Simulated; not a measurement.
# Si2SnGe: the cost of one run

Program: an electronic-structure code. Level of theory: DFT PBE, scalar-relativistic, plane waves, PAW. These are calculated values, not measurements.

## 1. The starting structure

Symmetry: R3m, No. 160, trigonal system. The conventional cell has a = 4.043 Å, b = 4.043 Å, c = 19.808 Å, α = 90.00°, β = 90.00°, γ = 120.00°. Around Si (site symmetry 3m) lie 1 Ge at 2.48 Å and 3 Sn at 2.48 Å. Around Si (site symmetry 3m) lie 1 Sn at 2.48 Å and 3 Ge at 2.48 Å. Sn (site symmetry 3m) is surrounded by 4 Si at 2.48 Å. Ge (site symmetry 3m) is surrounded by 4 Si at 2.48 Å.

Structure file:

```cif
data_structure
_symmetry_space_group_name_H-M 'R3m:H'
_symmetry_Int_Tables_number 160
_cell_length_a 4.0433
_cell_length_b 4.0433
_cell_length_c 19.8080
_cell_angle_alpha 90.000
_cell_angle_beta 90.000
_cell_angle_gamma 120.000
_cell_volume 280.44
loop_
_atom_site_label
_atom_site_type_symbol
_atom_site_symmetry_multiplicity
_atom_site_Wyckoff_symbol
_atom_site_fract_x
_atom_site_fract_y
_atom_site_fract_z
_atom_site_occupancy
Si1 Si 3 a 0.00000 0.00000 0.00000 1
Si2 Si 3 a 0.33333 0.66667 0.16667 1
Sn1 Sn 3 a 0.33333 0.66667 0.29167 1
Ge1 Ge 3 a 0.00000 0.00000 0.12500 1
```

The cell was made up by rule, so the compound may not exist in this form.

(A quick probe on a coarse mesh, which set the mesh and smearing, is not shown.)

## 3. A loose first relaxation

Contents of input.yaml:

```yaml
crystal:
  lattice:
    - [2.021648459, 1.167199282, 6.6026762183]
    - [-2.021648459, 1.167199282, 6.6026762183]
    - [0.0, -2.334398564, 6.6026762183]
  atoms:
    - { symbol: Si, position: [0.0, 0.0, 0.0] }
    - { symbol: Si, position: [0.5, 0.5, 0.5] }
    - { symbol: Sn, position: [0.625, 0.625, 0.625] }
    - { symbol: Ge, position: [0.125, 0.125, 0.125] }
basis:
  ecutwfc: 420
kpoints:
  mp_grid: { grid: [6, 6, 6] }
hamiltonian:
  xc: pbe
scf:
  occupations: { method: gaussian, width: 0.1 }
output:
  forces: true
  stress: true
  eigenvalues: true
relax:
  adjacent_minimum: "off"
  f_tol: 0.05
  max_steps: 80
  cell: { stress_tol: 0.5 }
```

Launch:

```console
> dft run input.yaml --threads 2 --pin off --max-ram 6144MiB --backend cpu --events-out ev --progress --plain --runs-dir out
```

Q: Estimate wall time and peak memory on 2 threads of Oxide Virtual Turin-like (Zen 5), shared host.

About 22 s, with a peak of 0.45 GiB.
